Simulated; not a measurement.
# Pt: one candidate structure

Where does Pt go from the start given, alpha-boron type (R-3m, No. 166)?

Method: DFT PBE, scalar-relativistic, plane waves, PAW.

## 1. The system as given

It takes space group R-3m (No. 166, trigonal). The conventional cell has a = 6.491 Å, b = 6.491 Å, c = 16.605 Å, α = 90.00°, β = 90.00°, γ = 120.00°. Pt (site symmetry m) is surrounded by 6 Pt at 2.21 to 2.39 Å. Around Pt (site symmetry m) lie 7 Pt at 2.36 to 2.66 Å.

Structure file:

```xyz
12
Lattice="3.2456 1.8739 5.5351 -3.2456 1.8739 5.5351 0.0000 -3.7477 5.5351" Properties=species:S:1:pos:R:3 pbc="T T T"
Pt   -2.0883    1.2057    3.7306
Pt    0.0000   -2.4114    3.7306
Pt    2.0883    1.2057    3.7306
Pt    2.0883   -1.2057   12.8747
Pt   -2.0883   -1.2057   12.8747
Pt    0.0000    2.4114   12.8747
Pt   -1.3288    0.7672    5.9390
Pt    0.0000   -1.5344    5.9390
Pt    1.3288    0.7672    5.9390
Pt    1.3288   -0.7672   10.6664
Pt   -1.3288   -0.7672   10.6664
Pt    0.0000    1.5344   10.6664
```

## 2. A first look at the start

Input file input.yaml:

```yaml
crystal:
  lattice:
    - [3.2456362395, 1.8738689566, 5.5351150598]
    - [-3.2456362395, 1.8738689566, 5.5351150598]
    - [0.0, -3.7477379131, 5.5351150598]
  atoms:
    - { symbol: Pt, position: [0.01019, 0.65361, 0.01019] }
    - { symbol: Pt, position: [0.01019, 0.01019, 0.65361] }
    - { symbol: Pt, position: [0.65361, 0.01019, 0.01019] }
    - { symbol: Pt, position: [0.98981, 0.34639, 0.98981] }
    - { symbol: Pt, position: [0.34639, 0.98981, 0.98981] }
    - { symbol: Pt, position: [0.98981, 0.98981, 0.34639] }
    - { symbol: Pt, position: [0.22118, 0.6306, 0.22118] }
    - { symbol: Pt, position: [0.22118, 0.22118, 0.6306] }
    - { symbol: Pt, position: [0.6306, 0.22118, 0.22118] }
    - { symbol: Pt, position: [0.77882, 0.3694, 0.77882] }
    - { symbol: Pt, position: [0.3694, 0.77882, 0.77882] }
    - { symbol: Pt, position: [0.77882, 0.77882, 0.3694] }
basis:
  ecutwfc: 420
kpoints:
  mp_grid: { grid: [3, 3, 3] }
hamiltonian:
  xc: pbe
scf:
  occupations: { method: gaussian, width: 0.1 }
  lower_state_search: "off"
output:
  forces: true
  stress: true
  eigenvalues: true
```

Standard output (excerpt; [...] marks lines left out):

```text
Warning: RAYON_NUM_THREADS=4 ignored (pool sized by the plan → 4); use --threads N
[...]
Pseudopotentials: kind: paw
Pseudopotential: Pt, paw, valence charge 18, recommended cutoff 420 eV (normal), Pt.paw
Functional definition: PBE
[...]
Crystal: 12 atoms, lattice volume = 201.984 Å³
Basis set: ecut = 420 eV, 3937 PW (Γ), exchange–correlation on 90×90×90 points (8 copies of the dense FFT grid, shifted against one another)
Bands: 130, of which v1, the nominal top of the filled ones, is band 108 counted from 1 (107 counted from 0)
Symmetry: 12 space group operations
Space group: R-3m (ITA 166), of the structure as read, at distance tolerance 5.9e-5 Å
k-points: 6 of 27
[...]
SCF iter   1: F=—  HF=-150248.987830 eV  |F-HF|=—  |Δ(HF+E_count)|=         —  Δρ=1.82e-2  dr2=3.96e-1  ethr=1.77e-3  ⟨swp⟩=6.2  Hψ=2795  notcnv=0  defer=19
[...]
SCF iter   9: F=-150248.922020 eV  HF=-150248.922020 eV  |F-HF|=3.96e-8  |Δ(HF+E_count)|=   7.73e-7  Δρ=6.11e-6  dr2=4.03e-8  ethr=4.63e-11  ⟨swp⟩=10.7  Hψ=3864  notcnv=0
[...]
SCF converged after 9 iterations
Free energy (F): -150248.922020 eV
[...]
E sigma→0 (E₀):  -150248.870324 eV
Entropy (-TS):   -0.103392 eV (-8.616 meV/atom)
Fermi energy:    20.939338 eV
[...]
--- Forces (eV/Å), atoms counted from 1 ---
  atom   1  Pt     4.06706766    -2.34812261    -2.04625049
  atom   2  Pt     0.00000000     4.69624521    -2.04625049
  atom   3  Pt    -4.06706766    -2.34812261    -2.04625049
  atom   4  Pt    -4.06706766     2.34812261     2.04625049
  atom   5  Pt     4.06706766     2.34812261     2.04625049
  atom   6  Pt     0.00000000    -4.69624521     2.04625049
  atom   7  Pt     9.09949523    -5.25359602     2.18410111
  atom   8  Pt     0.00000000    10.50719204     2.18410111
[...]
--- Stress (GPa, compression-positive) ---
       92.415793       0.000000       0.000000
        0.000000      92.415793       0.000000
       -0.000000       0.000000     104.958719
  P = ⅓ Tr σ = 96.5968 GPa (965.968 kbar)
--- Band table (eV; the first three rows and the last of 6) ---
[...]
```

Wall time 3.2 s (4 threads of an x86-64 CPU, shared host); peak memory 0.86 GiB.

Read-out: pressure 96.6 GPa, largest force 10.73 eV/Å, gap on this mesh none (metal). Stress or forces are large, so a loose relaxation on a coarse mesh comes first.

## 3. Rough relaxation on the coarse mesh

Changes to input.yaml since step 2:

```diff
@@ -31 +31,6 @@
   eigenvalues: true
+relax:
+  adjacent_minimum: "off"
+  f_tol: 0.04
+  max_steps: 70
+  cell: { stress_tol: 0.4 }
```

Standard output:

```text
Warning: RAYON_NUM_THREADS=4 ignored (pool sized by the plan → 4); use --threads N
Engine: dft, x86_64-unknown-linux-gnu
[... 3 set-up lines as earlier in the session ...]
  parameter kappa = 0.804
  parameter beta = 0.06672455060314922
  exchange = pbe_x(kappa = kappa, mu = beta*pi^2/3)
  correlation = pbe_c(beta = beta)
Crystal: 12 atoms, lattice volume = 201.984 Å³
Basis set: ecut = 420 eV, 3937 PW (Γ), exchange–correlation on 90×90×90 points (8 copies of the dense FFT grid, shifted against one another)
Bands: 130, of which v1, the nominal top of the filled ones, is band 108 counted from 1 (107 counted from 0)
[... 2 set-up lines as earlier in the session ...]
k-points: 6 of 27
Non-local potential: Pt, projectors of the file, l = 0: 3, l = 1: 2, l = 2: 2, l = 3: 1
PAW form: soft (Blöchl's): semilocal exchange-correlation on the pseudo side does not see the compensation charge
PAW one-centre angular grid: Pt, 590 points (default); XC on 64 Gauss nodes
Initial density: superposition of atomic densities (neutral atoms: chi_scale 0, normalization atom), corrected by the library's trained network
Initial wavefunctions: pseudopotential atomic-orbital guess
Functional: x = pbe(κ = 0.804, μ = 0.2195149727645171), c = pbe(β = 0.06672455060314922)
SCF iter   1: F=—  HF=-150248.987818 eV  |F-HF|=—  |Δ(HF+E_count)|=         —  Δρ=1.82e-2  dr2=3.96e-1  ethr=1.77e-3  ⟨swp⟩=6.2  Hψ=2795  notcnv=0  defer=19
preconditioner: auto → LDOS  [metal: Δε(μ)=0.019 eV  Ē_g=9.292 eV  σ=0.100 eV  W_gap=0.11  n_scr=64 (ndim 8)  ℏωp=28.6 eV  f_vac=0.073  D(μ)=18.45/eV (n_scr^D=246)  β→1.0]
SCF iter   2: F=—  HF=-150248.967481 eV  |F-HF|=—  |Δ(HF+E_count)|=   2.03e-2  Δρ=1.09e-2  dr2=1.37e-1  ethr=1.83e-4  ⟨swp⟩=2.7  Hψ=1529  notcnv=0  defer=65
SCF iter   3: F=—  HF=-150248.925754 eV  |F-HF|=—  |Δ(HF+E_count)|=   4.17e-2  Δρ=2.93e-3  dr2=2.78e-2  ethr=6.36e-5  ⟨swp⟩=2.0  Hψ=1082  notcnv=0  defer=65
SCF iter   4: F=—  HF=-150248.923921 eV  |F-HF|=—  |Δ(HF+E_count)|=   1.83e-3  Δρ=1.55e-3  dr2=1.41e-2  ethr=1.29e-5  ⟨swp⟩=2.0  Hψ=1072  notcnv=0  defer=65
SCF iter   5: F=—  HF=-150248.922237 eV  |F-HF|=—  |Δ(HF+E_count)|=   1.68e-3  Δρ=8.49e-4  dr2=3.22e-3  ethr=6.51e-6  ⟨swp⟩=2.0  Hψ=1068  notcnv=0  defer=65
SCF iter   6: F=—  HF=-150248.921881 eV  |F-HF|=—  |Δ(HF+E_count)|=   3.56e-4  Δρ=2.66e-4  dr2=1.86e-4  ethr=1.49e-6  ⟨swp⟩=2.5  Hψ=1050  notcnv=0  defer=65
SCF iter   7: F=—  HF=-150248.921882 eV  |F-HF|=—  |Δ(HF+E_count)|=   1.16e-6  Δρ=8.60e-5  dr2=1.67e-5  ethr=8.62e-8  ⟨swp⟩=2.0  Hψ=1067  notcnv=0  defer=65
SCF iter   8: F=—  HF=-150248.922019 eV  |F-HF|=—  |Δ(HF+E_count)|=   1.37e-4  Δρ=2.47e-5  dr2=8.24e-7  ethr=7.72e-9  ⟨swp⟩=2.0  Hψ=1125  notcnv=0  defer=65
SCF iter   9: F=-150248.922020 eV  HF=-150248.922020 eV  |F-HF|=3.94e-8  |Δ(HF+E_count)|=   7.73e-7  Δρ=6.11e-6  dr2=4.03e-8  ethr=4.63e-11  ⟨swp⟩=10.7  Hψ=3865  notcnv=0
SCF 1 converged in 9 iterations: F = -150248.922020 eV  dr2 = 4.03e-8
relax step   1: F+E_penalty+E_count = -150248.92201997 eV  Δ(F+E_penalty+E_count) = +0.000e0 eV  max|allowed force component| = 1.051e1 eV/Å  Δτ_max = 0.0000 Å  P = +96.597 GPa  Ω = 201.984 Å³  (9 SCF iters, dr2 threshold 1.00e-7 eV, accepted)
[... from here on, the SCF cycles and remarks between the steps are left out ...]
relax step   2: F+E_penalty+E_count = -150263.87878234 eV  Δ(F+E_penalty+E_count) = -1.496e1 eV  max|allowed force component| = 2.857e0 eV/Å  Δτ_max = 0.1057 Å  P = +31.083 GPa  Ω = 229.477 Å³  energy of the carried Pulay correction = -1.633e-2 eV  (9 SCF iters, dr2 threshold 1.20e-6 eV, accepted)
relax step   3: F+E_penalty+E_count = -150267.34177596 eV  Δ(F+E_penalty+E_count) = -3.463e0 eV  max|allowed force component| = 1.139e0 eV/Å  Δτ_max = 0.0867 Å  P = +4.878 GPa  Ω = 255.175 Å³  energy of the carried Pulay correction = -2.983e-2 eV  (9 SCF iters, dr2 threshold 1.20e-6 eV, accepted)
relax step   4: F+E_penalty+E_count = -150267.76928880 eV  Δ(F+E_penalty+E_count) = -4.275e-1 eV  max|allowed force component| = 8.692e-1 eV/Å  Δτ_max = 0.1098 Å  P = -1.006 GPa  Ω = 261.038 Å³  energy of the carried Pulay correction = -3.271e-2 eV  (8 SCF iters, dr2 threshold 1.20e-6 eV, accepted)
relax step   5: F+E_penalty+E_count = -150268.03153519 eV  Δ(F+E_penalty+E_count) = -2.622e-1 eV  max|allowed force component| = 2.547e-1 eV/Å  Δτ_max = 0.0875 Å  P = +1.339 GPa  Ω = 254.121 Å³  energy of the carried Pulay correction = -2.931e-2 eV  (7 SCF iters, dr2 threshold 1.20e-6 eV, accepted)
relax step   6: F+E_penalty+E_count = -150268.05377005 eV  Δ(F+E_penalty+E_count) = -2.223e-2 eV  max|allowed force component| = 1.293e-1 eV/Å  Δτ_max = 0.0155 Å  P = +0.046 GPa  Ω = 256.252 Å³  energy of the carried Pulay correction = -3.037e-2 eV  (6 SCF iters, dr2 threshold 1.20e-6 eV, accepted)
relax step   7: F+E_penalty+E_count = -150268.05524267 eV  Δ(F+E_penalty+E_count) = -1.473e-3 eV  max|allowed force component| = 2.158e-2 eV/Å  Δτ_max = 0.0138 Å  P = +0.054 GPa  Ω = 256.701 Å³  energy of the carried Pulay correction = -3.059e-2 eV  (5 SCF iters, dr2 threshold 1.04e-6 eV, accepted)
relax step   8: F+E_penalty+E_count = -150268.18752725 eV  Δ(F+E_penalty+E_count) = -1.323e-1 eV  max|allowed force component| = 2.926e-2 eV/Å  Δτ_max = 0.0000 Å  P = +1.094 GPa  Ω = 256.701 Å³  stress off target by 1.55e0 GPa  SCF on the basis re-selected at this cell (its energy is not comparable with the rows above)  (7 SCF iters)
relax step   9: F+E_penalty+E_count = -150268.20996121 eV  Δ(F+E_penalty+E_count) = -2.243e-2 eV  max|allowed force component| = 4.259e-2 eV/Å  Δτ_max = 0.0200 Å  P = +0.382 GPa  Ω = 257.155 Å³  energy of the carried Pulay correction = -2.419e-4 eV  (6 SCF iters, dr2 threshold 1.20e-6 eV, accepted)
relax step  10: F+E_penalty+E_count = -150268.21486867 eV  Δ(F+E_penalty+E_count) = -4.907e-3 eV  max|allowed force component| = 1.250e-2 eV/Å  Δτ_max = 0.0114 Å  P = -0.028 GPa  Ω = 257.413 Å³  energy of the carried Pulay correction = -3.793e-4 eV  (6 SCF iters, dr2 threshold 8.72e-7 eV, accepted)
relax step  11: F+E_penalty+E_count = -150268.21519536 eV  Δ(F+E_penalty+E_count) = -3.267e-4 eV  max|allowed force component| = 1.276e-2 eV/Å  Δτ_max = 0.0000 Å  P = -0.032 GPa  Ω = 257.413 Å³  stress off target by 1.17e-1 GPa  SCF on the basis re-selected at this cell (its energy is not comparable with the rows above)  (4 SCF iters)
basis re-selected at this cell: Δ(F+E_penalty+E_count) = -3.267e-4 eV, ΔP = -0.004 GPa vs the last step (what re-selecting the basis moved, of the pressure what is left beyond the Pulay correction that the steps carried, after the strain that the cell walked since its last selection, with what the two solves' SCF thresholds leave and, on support functions, any second-order correction that the steps lacked; it is no measure of the basis error at this ecutwfc). This SCF's stress stands 1.17e-1 GPa from its target on what of the cell is left free (relax.cell.stress_tol is 4.00e-1 GPa) and its largest allowed force component is 1.28e-2 eV/Å (relax.f_tol is 4.00e-2 eV/Å): within both
SCF converged after 4 iterations
Free energy (F): -150268.215195 eV
Harris-Foulkes:  -150268.215195 eV  (|F-HF|=8.21e-9)
Internal energy: -150268.150102 eV  (E = F + TS)
E sigma→0 (E₀):  -150268.182649 eV
Entropy (-TS):   -0.065093 eV (-5.424 meV/atom)
Fermi energy:    14.681920 eV
--- Per-component energies (eV) ---
  E_band       = -3344.473115
  E_kinetic    = 7638.493733
  E_local      = -27579.098973  (includes V_loc(G=0)·N_el)
  E_nonlocal   = 2401.083677
  E_hartree    = 10642.377005
  E_xc         = -3129.656981
  E_vxc        = -3617.175743  (∫ρ·V_xc dr)
  E_paw        = -113451.735161  (= ΣΔE_a)
  E_vpaw       = -3472.532295  (= ΣTr[D̂ρ^β])
  E_aug_tail   = 0.002372  (compensation charges beyond the density's cutoff)
  E_ewald      = -26789.615774
  E_smearing   = -0.065093  (= −TS)
  E_closure    = 0.000000  (closes the sum)
  Σ components = -150268.215195   (vs F -150268.215195, Δ=0.00e0)
--- Forces (eV/Å), atoms counted from 1 ---
  atom   1  Pt     0.00731987    -0.00422613     0.01197010
  atom   2  Pt     0.00000000     0.00845226     0.01197010
  atom   3  Pt    -0.00731987    -0.00422613     0.01197010
  atom   4  Pt    -0.00731987     0.00422613    -0.01197010
  atom   5  Pt     0.00731987     0.00422613    -0.01197010
  atom   6  Pt    -0.00000000    -0.00845226    -0.01197010
  atom   7  Pt     0.01104950    -0.00637943     0.00974885
  atom   8  Pt    -0.00000000     0.01275886     0.00974885
  atom   9  Pt    -0.01104950    -0.00637943     0.00974885
  atom  10  Pt    -0.01104950     0.00637943    -0.00974885
  atom  11  Pt     0.01104950     0.00637943    -0.00974885
  atom  12  Pt     0.00000000    -0.01275886    -0.00974885
  max |Σ_I F_I| component: 8.67e-18 eV/Å
--- Stress (GPa, compression-positive) ---
        0.011145       0.000000      -0.000000
        0.000000       0.011145      -0.000000
       -0.000000      -0.000000      -0.117119
  P = ⅓ Tr σ = -0.0316 GPa (-0.316 kbar)
--- Band table (eV; the first three rows and the last of 6) ---
  k-point 0: bands = ["-83.6729", "-83.6572", "-83.6572", "-83.6458", "-83.6345", "-83.6345", "-83.5299", "-83.5292", "-83.5003", "-83.5003", "-83.4999", "-83.4999", "-38.3808", "-38.2860", "-38.1476", "-38.1476", "-38.1265", "-38.0722", "-38.0722", "-38.0232", "-38.0232", "-37.9981", "-37.9527", "-37.9474", "-37.9474", "-37.8362", "-37.8077", "-37.8032", "-37.8032", "-37.7943", "-37.7943", "-37.7556", "-37.7338", "-37.7338", "-37.7010", "-37.7010", "-37.6209", "-37.5964", "-37.5608", "-37.5608", "-37.5543", "-37.5543", "-37.4933", "-37.4933", "-37.4857", "-37.4857", "-37.3967", "-37.3694", "6.4883", "8.3145", "8.8181", "8.8181", "8.8584", "9.2182", "9.2988", "9.2988", "9.5189", "9.6474", "9.7837", "9.8811", "9.8811", "10.0832", "10.0832", "10.3186", "10.3186", "10.3287", "10.4023", "10.4916", "10.4916", "10.5326", "10.5568", "10.5568", "10.8934", "10.8934", "11.0523", "11.0523", "11.4445", "11.7539", "11.8561", "11.8561", "11.9619", "11.9741", "11.9741", "12.3551", "12.4194", "12.4194", "12.4284", "12.4892", "12.4892", "12.6746", "12.8368", "12.8368", "13.2412", "13.4469", "13.4469", "13.4796", "13.4796", "13.6995", "13.8687", "14.1035", "14.1035", "14.2729", "14.2729", "14.3102", "14.5773", "14.6081", "14.6081", "14.6907", "14.6907", "14.8062", "14.8062", "15.0503", "15.2650", "15.3254", "15.3263", "15.4124", "15.4124", "16.3071", "16.3071", "17.8455", "18.2599", "18.2599", "19.2699", "22.6248", "22.6248", "23.1962", "23.1962", "23.3353", "23.5458", "24.0107"]
[... 3 lines left out ...]
--- Relaxed structure (9 steps of the walk, 9 accepted, 2 SCFs on fresh bases) ---
  F+E_penalty+E_count = -150268.21519536 eV   max|allowed force component| = 1.276e-2 eV/Å   (the final SCF, on the basis selected at the relaxed cell)
  cell:  # Å, volume = 257.4133 Å³
    - [3.7156312310800983, 2.1452206914896825, 5.382390294325632]
    - [-3.7156312310800983, 2.1452206914896825, 5.382390294325632]
    - [-3.317993218802953e-34, -4.290441382930744, 5.382390294345011]
  atoms:
    - { symbol: Pt, position: [0.02197981069581814, 0.6599865144395483, 0.021979810695817975] }
    - { symbol: Pt, position: [0.021979810695818114, 0.021979810695818114, 0.6599865144395486] }
    - { symbol: Pt, position: [0.6599865144395483, 0.02197981069581814, 0.021979810695817975] }
    - { symbol: Pt, position: [0.978020189304182, 0.3400134855604516, 0.9780201893041823] }
    - { symbol: Pt, position: [0.3400134855604516, 0.978020189304182, 0.9780201893041823] }
    - { symbol: Pt, position: [0.9780201893041818, 0.9780201893041818, 0.34001348556045163] }
    - { symbol: Pt, position: [0.2591730456529246, 0.5998137001392916, 0.25917304565292465] }
    - { symbol: Pt, position: [0.25917304565292465, 0.25917304565292465, 0.5998137001392917] }
    - { symbol: Pt, position: [0.5998137001392916, 0.2591730456529246, 0.25917304565292465] }
    - { symbol: Pt, position: [0.7408269543470752, 0.4001862998607085, 0.7408269543470755] }
    - { symbol: Pt, position: [0.4001862998607085, 0.7408269543470752, 0.7408269543470755] }
    - { symbol: Pt, position: [0.7408269543470752, 0.7408269543470752, 0.40018629986070875] }
```

Wall time 34 s (4 threads of an x86-64 CPU, shared host); peak memory 0.98 GiB.

The steps of the relaxation:

| step | E - E(step 1) (eV/cell) | largest force component (eV/Å) | pressure (GPa) | volume (Å³) |
| --- | --- | --- | --- | --- |
| 1 | 0.0000 | 10.5072 | 96.60 | 201.98 |
| 2 | -14.9568 | 2.8573 | 31.08 | 229.48 |
| 3 | -18.4198 | 1.1386 | 4.88 | 255.18 |
| 4 | -18.8473 | 0.8692 | -1.01 | 261.04 |
| 5 | -19.1095 | 0.2547 | 1.34 | 254.12 |
| 6 | -19.1318 | 0.1293 | 0.05 | 256.25 |
| 7 | -19.1332 | 0.0216 | 0.05 | 256.70 |
| 8 | -19.2655 | 0.0293 | 1.09 | 256.70 |
| 9 | -19.2879 | 0.0426 | 0.38 | 257.15 |
| 10 | -19.2928 | 0.0125 | -0.03 | 257.41 |
| 11 | -19.2932 | 0.0128 | -0.03 | 257.41 |

Step 1 is the start. Steps 8, 11 each repeat the geometry before them on a plane-wave basis chosen anew, so the energy can jump there without any move.

Lengths and angles in the start's conventional setting:

|  | before | after | change |
| --- | --- | --- | --- |
| a (Å) | 6.491 | 7.431 | +14.5 % |
| b (Å) | 6.491 | 7.431 | +14.5 % |
| c (Å) | 16.605 | 16.147 | -2.8 % |
| volume (Å³/atom) | 16.83 | 21.45 | +27.4 % |
| shortest distance (Å) | 2.206 | 2.494 | +13.1 % |
| space group (0.01 Å) | R-3m | R-3m | same |

Forces and stress were held to the start's 12 operations: a distortion of lower symmetry was not tested.

(Continued in part 2 of 2.)
